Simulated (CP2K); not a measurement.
# PM3 run of C2H9NSi (SMILES CNC[SiH3]), part 2 of 2

CP2K 2026.2.

**3. The distorted shape at the same level**

qs.inp

```
&GLOBAL
   PROJECT_NAME qs
   RUN_TYPE ENERGY_FORCE
   PRINT_LEVEL MEDIUM
&END GLOBAL

&FORCE_EVAL
   METHOD QS
   &DFT
      CHARGE 0
      MULTIPLICITY 1
      &QS
         METHOD PM3
         EPS_DEFAULT 1.0E-10
         &SE
            &COULOMB
               CUTOFF [angstrom] 50
               RC_RANGE [angstrom] 0
            &END COULOMB
            &EXCHANGE
               CUTOFF [angstrom] 50
               RC_RANGE [angstrom] 0
            &END EXCHANGE
         &END SE
      &END QS
      &POISSON
         PERIODIC NONE
         POISSON_SOLVER ANALYTIC
      &END POISSON
      &SCF
         SCF_GUESS ATOMIC
         EPS_SCF 1.0E-06
         MAX_SCF 150
         &DIAGONALIZATION
            ALGORITHM STANDARD
         &END DIAGONALIZATION
         &MIXING
            METHOD DIRECT_P_MIXING
            ALPHA 0.4
         &END MIXING
      &END SCF
      &PRINT
         &MOMENTS
            PERIODIC F
            REFERENCE COM
            MAX_MOMENT 1
         &END MOMENTS
         &MO ON
            ENERGIES T
            OCCUPATION_NUMBERS T
            NDIGITS 6
            &EACH
               QS_SCF 0
            &END EACH
            ADD_LAST NUMERIC
         &END MO
         &HIRSHFELD OFF
         &END HIRSHFELD
      &END PRINT
   &END DFT
   &SUBSYS
      &CELL
         ABC [angstrom] 11.7 13 10.6
         PERIODIC NONE
      &END CELL
      &COORD
         SCALED T
         C    0.42045624   0.64750058   0.51804123
         N    0.43638359   0.53541819   0.53110292
         C    0.54317803   0.50011904   0.47664981
         Si   0.54972145   0.35037588   0.49344519
         H    0.34165419   0.66946265   0.55807330
         H    0.49645812   0.69240127   0.56456962
         H    0.41829479   0.66660042   0.41252066
         H    0.42784137   0.51474873   0.61873311
         H    0.61664060   0.53514881   0.52298189
         H    0.54579470   0.52203665   0.37547991
         H    0.65834581   0.31777573   0.43885906
         H    0.45349812   0.30759873   0.42556774
         H    0.54398034   0.32582335   0.62452009
      &END COORD
   &END SUBSYS
   &PRINT
      &FORCES ON
      &END FORCES
   &END PRINT
&END FORCE_EVAL
```

Started as:

```console
OMP_NUM_THREADS=1 cp2k.psmp -i qs.inp > qs.out 2>&1
```

What it wrote:

```text
CP2K| version string:                                       CP2K version 2026.2
 CP2K| Input file name                                                    qs.inp

 GLOBAL| Basis set file name                                           BASIS_SET
 GLOBAL| Potential file name                                           POTENTIAL
 GLOBAL| Coordinate file name                                      __STD_INPUT__
 GLOBAL| Method name                                                        CP2K
 GLOBAL| Project name                                                         qs
 GLOBAL| Run type                                                   ENERGY_FORCE
 GLOBAL| FFT library                                                       FFTW3
 GLOBAL| Diagonalization library                                       ScaLAPACK
 GLOBAL| Global print level                                               MEDIUM
 GLOBAL| Total number of message passing processes                             1
 GLOBAL| Number of threads for this process                                    1
 GLOBAL| CPU model name                                                  UNKNOWN

 CELL| Volume [angstrom^3]:                                          1612.260000
 CELL| Vector a [angstrom]:      11.700     0.000     0.000   |a| =    11.700000
 CELL| Vector b [angstrom]:       0.000    13.000     0.000   |b| =    13.000000
 CELL| Vector c [angstrom]:       0.000     0.000    10.600   |c| =    10.600000
 CELL| Angle (b,c), alpha [degree]:                                    90.000000
 CELL| Angle (a,c), beta  [degree]:                                    90.000000
 CELL| Angle (a,b), gamma [degree]:                                    90.000000
 CELL| Numerically orthorhombic:                                             YES
 CELL| Periodicity                                                          NONE

 GENERATE|  Preliminary Number of Bonds generated:                             0
 GENERATE|  Achieved consistency in connectivity generation.

                                   2008 - 2015

 SEMIEMPIRICAL|                             Coulomb Integral cutoff/taper values
 SEMIEMPIRICAL| Cutoff [a.u.]                                             94.486
 SEMIEMPIRICAL| Taper  [a.u.]                                             94.486
 SEMIEMPIRICAL| Range  [a.u.]                                              0.000

 SEMIEMPIRICAL|                            Exchange Integral cutoff/taper values
 SEMIEMPIRICAL| Cutoff [a.u.]                                             94.486
 SEMIEMPIRICAL| Taper  [a.u.]                                             94.486
 SEMIEMPIRICAL| Range  [a.u.]                                              0.000

 ATOMIC KIND INFORMATION

  1. Atomic kind: C                                     Number of atoms:       2

     Orbital Basis Set                                             Carbon_STO-6G

       Number of orbital shell sets:                                           2
       Number of orbital shells:                                               2
       Number of primitive Cartesian functions:                               12
       Number of Cartesian basis functions:                                    4
       Number of spherical basis functions:                                    4
       Norm type:                                                              2

     AE Potential information for                                         Carbon
       Gaussian exponent of the core charge distribution:               3.373250
       Electronic configuration (s p d ...):                       2   2   0   0

  2. Atomic kind: N                                     Number of atoms:       1

     Orbital Basis Set                                           Nitrogen_STO-6G

       Number of orbital shell sets:                                           2
       Number of orbital shells:                                               2
       Number of primitive Cartesian functions:                               12
       Number of Cartesian basis functions:                                    4
       Number of spherical basis functions:                                    4
       Norm type:                                                              2

     AE Potential information for                                       Nitrogen
       Gaussian exponent of the core charge distribution:               3.555556
       Electronic configuration (s p d ...):                       2   3   0   0

  3. Atomic kind: Si                                    Number of atoms:       1

     Orbital Basis Set                                            Silicon_STO-6G

       Number of orbital shell sets:                                           2
       Number of orbital shells:                                               2
       Number of primitive Cartesian functions:                               12
       Number of Cartesian basis functions:                                    4
       Number of spherical basis functions:                                    4
       Norm type:                                                              2

     AE Potential information for                                        Silicon
       Gaussian exponent of the core charge distribution:               1.623245
       Electronic configuration (s p d ...):                       2   2   0   0

  4. Atomic kind: H                                     Number of atoms:       9

     Orbital Basis Set                                           Hydrogen_STO-6G

       Number of orbital shell sets:                                           1
       Number of orbital shells:                                               1
       Number of primitive Cartesian functions:                                6
       Number of Cartesian basis functions:                                    1
       Number of spherical basis functions:                                    1
       Norm type:                                                              2

     AE Potential information for                                       Hydrogen
       Gaussian exponent of the core charge distribution:              12.500000
       Electronic configuration (s p d ...):                       1   0   0   0

 MOLECULE KIND INFORMATION

 All atoms are their own molecule, skipping detailed information

 TOTAL NUMBERS AND MAXIMUM NUMBERS

  Total number of            - Atomic kinds:                                   4
                             - Atoms:                                         13
                             - Shell sets:                                    17
                             - Shells:                                        17
                             - Primitive Cartesian functions:                102
                             - Cartesian basis functions:                     25
                             - Spherical basis functions:                     25

  Maximum angular momentum of the orbital basis functions:                     1

 MODULE QUICKSTEP: ATOMIC COORDINATES IN ANGSTROM

   Atom Kind Element         X             Y             Z       Z(eff)     Mass
      1    1 C     6      4.919338      8.417508      5.491237   4.0000  12.0107
      2    2 N     7      5.105688      6.960436      5.629691   5.0000  14.0067
      3    1 C     6      6.355183      6.501548      5.052488   4.0000  12.0107
      4    3 Si   14      6.431741      4.554886      5.230519   4.0000  28.0855
      5    4 H     1      3.997354      8.703014      5.915577   1.0000   1.0079
      6    4 H     1      5.808560      9.001217      5.984438   1.0000   1.0079
      7    4 H     1      4.894049      8.665805      4.372719   1.0000   1.0079
      8    4 H     1      5.005744      6.691733      6.558571   1.0000   1.0079
      9    4 H     1      7.214695      6.956935      5.543608   1.0000   1.0079
     10    4 H     1      6.385798      6.786476      3.980087   1.0000   1.0079
     11    4 H     1      7.702646      4.131084      4.651906   1.0000   1.0079
     12    4 H     1      5.305928      3.998783      4.511018   1.0000   1.0079
     13    4 H     1      6.364570      4.235704      6.619913   1.0000   1.0079

 SCF PARAMETERS         Density guess:                                    ATOMIC
                        --------------------------------------------------------
                        max_scf:                                             150
                        max_scf_history:                                       0
                        max_diis:                                              4
                        --------------------------------------------------------
                        eps_scf:                                        1.00E-06
                        eps_scf_history:                                0.00E+00
                        eps_diis:                                       1.00E-01
                        eps_eigval:                                     1.00E-05
                        --------------------------------------------------------
                        level_shift [a.u.]:                             0.000000
                        --------------------------------------------------------
                        Mixing method:                           DIRECT_P_MIXING
                        --------------------------------------------------------
                        No outer SCF

 PW_GRID| Information for grid number                                          1
 PW_GRID| Cutoff [a.u.]                                                      1.0
 PW_GRID| spherical cutoff:                                                   NO
 PW_GRID|   Bounds   1             -4       4                Points:           9
 PW_GRID|   Bounds   2             -6       5                Points:          12
 PW_GRID|   Bounds   3             -4       4                Points:           9
 PW_GRID| Volume element (a.u.^3)   11.19         Volume (a.u.^3)     10880.0699
 PW_GRID| Grid span                                                    FULLSPACE

 POISSON| Solver                                                        ANALYTIC
 POISSON| Periodicity                                                       NONE

 Extrapolation method: initial_guess

 Number of electrons:                                                         26
 Number of occupied orbitals:                                                 13
 Number of molecular orbitals:                                                13

 Number of orbital functions:                                                 25
 Number of independent orbital functions:                                     25

 SCF WAVEFUNCTION OPTIMIZATION

  Step     Update method      Time    Convergence         Total energy    Change
  ------------------------------------------------------------------------------
     1 P_Mix/Diag. 0.40E+00    0.0     0.88110702       -15.5572948499 -1.56E+01
     2 P_Mix/Diag. 0.40E+00    0.0     0.51763295       -17.7626837558 -2.21E+00
     3 P_Mix/Diag. 0.40E+00    0.0     0.30341722       -19.4253606796 -1.66E+00
     4 P_Mix/Diag. 0.40E+00    0.0     0.18299881       -20.5479234361 -1.12E+00
     5 P_Mix/Diag. 0.40E+00    0.0     0.11043243       -21.2675744093 -7.20E-01
     6 P_Mix/Diag. 0.40E+00    0.0     0.06677657       -21.7165384233 -4.49E-01
     7 DIIS/Diag.  0.42E-02    0.0     0.06963400       -21.9924242210 -2.76E-01
     8 DIIS/Diag.  0.74E-03    0.0     0.00349649       -22.4176704266 -4.25E-01
     9 DIIS/Diag.  0.97E-03    0.0     0.00467693       -22.4176511375  1.93E-05
    10 DIIS/Diag.  0.13E-02    0.0     0.00629038       -22.4176197675  3.14E-05
    11 DIIS/Diag.  0.76E-03    0.0     0.00405833       -22.4176638204 -4.41E-05
    12 DIIS/Diag.  0.74E-04    0.0     0.00015978       -22.4176751496 -1.13E-05
    13 DIIS/Diag.  0.35E-04    0.0     0.00016100       -22.4176752303 -8.06E-08
    14 DIIS/Diag.  0.61E-05    0.0     0.00002735       -22.4176752632 -3.29E-08
    15 DIIS/Diag.  0.14E-05    0.0     0.00000562       -22.4176752642 -9.92E-10
    16 DIIS/Diag.  0.35E-06    0.0     0.00000151       -22.4176752642 -5.80E-11
    17 DIIS/Diag.  0.15E-06    0.0     0.00000018       -22.4176752642 -3.89E-12

  *** SCF run converged in    17 steps ***

  Core-core repulsion energy [eV]:                           1641.99493642416610
  Core Hamiltonian energy [eV]:                              -893.53673563036330
  Two-electron integral energy [eV]:                        -2716.94833515982737
  Electronic energy [eV]:                                   -2252.01090321027687

  Total energy [eV]:                                         -610.01596678611099

  Atomic reference energy [eV]:                               610.27728057025206
  Heat of formation [kcal/mol]:                                 6.02603949575951

 MO| EIGENVALUES AND OCCUPATION NUMBERS
 MO|
 MO|  Index      Eigenvalue [a.u.]        Eigenvalue [eV]             Occupation
 MO|      1              -1.279876             -34.827199               2.000000
 MO|      2              -0.972600             -26.465804               2.000000
 MO|      3              -0.781436             -21.263951               2.000000
 MO|      4              -0.617896             -16.813800               2.000000
 MO|      5              -0.578100             -15.730893               2.000000
 MO|      6              -0.554257             -15.082095               2.000000
 MO|      7              -0.537589             -14.628552               2.000000
 MO|      8              -0.490414             -13.344847               2.000000
 MO|      9              -0.466817             -12.702741               2.000000
 MO|     10              -0.427639             -11.636657               2.000000
 MO|     11              -0.418547             -11.389238               2.000000
 MO|     12              -0.397601             -10.819277               2.000000
 MO|     13              -0.324443              -8.828549               2.000000
 MO| Sum:                                                              26.000000
 MO| E(Fermi):           -0.324443 a.u.         -8.828549 eV

 POPULATION ANALYSIS

  # Atom   Element   Kind        Atomic population                    Net charge
       1      C         1                 4.112754                     -0.112754
       3      C         1                 4.228557                     -0.228557
       2      N         2                 5.043145                     -0.043145
       4      Si        3                 3.526541                      0.473459
       5      H         4                 0.955754                      0.044246
       6      H         4                 0.983280                      0.016720
       7      H         4                 0.954666                      0.045334
       8      H         4                 0.954270                      0.045730
       9      H         4                 0.963059                      0.036941
      10      H         4                 0.930181                      0.069819
      11      H         4                 1.116726                     -0.116726
      12      H         4                 1.106042                     -0.106042
      13      H         4                 1.125026                     -0.125026
 # Total charge                          26.000000                      0.000000

 SE_DIPOLE| Dipole type                                             non-periodic
 SE_DIPOLE| Moment [a.u.]          -0.33534544      -0.18395936      -0.21101041
 SE_DIPOLE| Moment [Debye]         -0.85236301      -0.46757802      -0.53633491
 SE_DIPOLE| Derivative [a.u.]       0.00000000       0.00000000       0.00000000

 ENERGY| Total FORCE_EVAL ( QS ) energy [hartree]            -22.417675264212711

 FORCES| Atomic forces [hartree/bohr]
 FORCES|   Atom     x               y               z               |f|
 FORCES|      1  5.03537635E-02  9.31499576E-03 -2.05098470E-02   5.51627091E-02
 FORCES|      2 -1.56673839E-02  1.18988365E-02 -2.15916428E-02   2.92104137E-02
 FORCES|      3  3.91859868E-03 -2.09228777E-02 -5.22359521E-03   2.19182156E-02
 FORCES|      4  1.84520143E-03  3.01158314E-02 -8.92402509E-03   3.14643654E-02
 FORCES|      5 -2.17190393E-02  9.23184769E-03  1.22277569E-02   2.65793476E-02
 FORCES|      6 -3.02852928E-02 -1.30761339E-02 -1.65065851E-02   3.68870112E-02
 FORCES|      7  1.83552109E-03 -2.57183854E-03  2.67445010E-02   2.69304999E-02
 FORCES|      8  1.09166943E-03 -6.49508300E-03  2.08023557E-02   2.18200790E-02
 FORCES|      9  9.82639792E-03  2.57021847E-03  1.84250674E-03   1.03227395E-02
 FORCES|     10  2.12679997E-04 -2.28646562E-03  4.61317656E-03   5.15311127E-03
 FORCES|     11  6.42459633E-03 -4.78001644E-03 -2.80751094E-03   8.48564156E-03
 FORCES|     12 -7.50073832E-03 -7.23093700E-03 -5.23933033E-03   1.16618227E-02
 FORCES|     13 -3.35974055E-04 -5.76837767E-03  1.45722397E-02   1.56760081E-02
 FORCES| Sum    -6.24500451E-16 -3.60822483E-16 -2.49800181E-16
 FORCES| Total atomic force                                       7.63278329E-16

 MEMORY| Estimated peak process memory [MiB]                                 138

 -------------------------------------------------------------------------------
 ----                             MULTIGRID INFO                            ----
 -------------------------------------------------------------------------------
 total grid count     :          1806              cutoff [a.u.]            1.00

 -------------------------------------------------------------------------------
 -                                                                             -
 -                                T I M I N G                                  -
 -                                                                             -
 -------------------------------------------------------------------------------
 SUBROUTINE                       CALLS  ASD         SELF TIME        TOTAL TIME
                                MAXIMUM       AVERAGE  MAXIMUM  AVERAGE  MAXIMUM
 CP2K                                 1  1.0    0.004    0.004    0.048    0.048
 qs_forces                            1  2.0    0.000    0.000    0.038    0.038
 qs_energies                          1  3.0    0.000    0.000    0.035    0.035
 scf_env_do_scf                       1  4.0    0.000    0.000    0.032    0.032
 scf_env_do_scf_inner_loop           17  5.0    0.001    0.001    0.032    0.032
 qs_scf_new_mos                      17  6.0    0.000    0.000    0.020    0.020
 calculate_dm_sparse                 17  7.0    0.000    0.000    0.011    0.011
 cp_dbcsr_plus_fm_fm_t               17  8.0    0.000    0.000    0.010    0.010
 rebuild_ks_matrix                   18  6.8    0.000    0.000    0.010    0.010
 build_se_fock_matrix                18  7.8    0.000    0.000    0.010    0.010
 qs_ks_update_qs_env                 17  6.0    0.000    0.000    0.009    0.009
 dbcsr_multiply_generic              17  9.0    0.001    0.001    0.008    0.008
 build_fock_matrix_coulomb           18  8.8    0.003    0.003    0.007    0.007
 qs_init_subsys                       1  2.0    0.001    0.001    0.005    0.005
 copy_dbcsr_to_fm                    17  7.0    0.000    0.000    0.004    0.004
 -------------------------------------------------------------------------------

 -------------------------------------------------------------------------------
```

Run time: 0.44 s. Hardware: 1 thread of Arm Neoverse N1, shared host; peak memory 0.14 GiB.

**4. Outcome**

This closing draws on all 2 parts.

Level: PM3.

| quantity | value |
| --- | --- |
| first shape: total energy | -22.42546 Eh |
| first shape: dipole moment | 1.20 D |
| first shape: HOMO energy | -8.95 eV |
| first shape: heat of formation at this unrelaxed shape | 1.1 kcal/mol |
| first shape: largest force on an atom | 1.477 eV/Å |
| distorted shape: total energy | -22.41768 Eh |
| distorted shape: dipole moment | 1.11 D |
| distorted shape: HOMO energy | -8.83 eV |
| distorted shape: heat of formation at this unrelaxed shape | 6.0 kcal/mol |
| distorted shape: largest force on an atom | 2.837 eV/Å |
| energy change with the atoms displaced | 0.212 eV |

In words: With the atoms displaced the energy rises by 0.21 eV (20.4 kJ/mol). The first shape isn't relaxed at this level, so the change isn't measured from a minimum. The largest force (first shape) is 1.48 eV/Å: the shape isn't a stationary point for this species at this level.
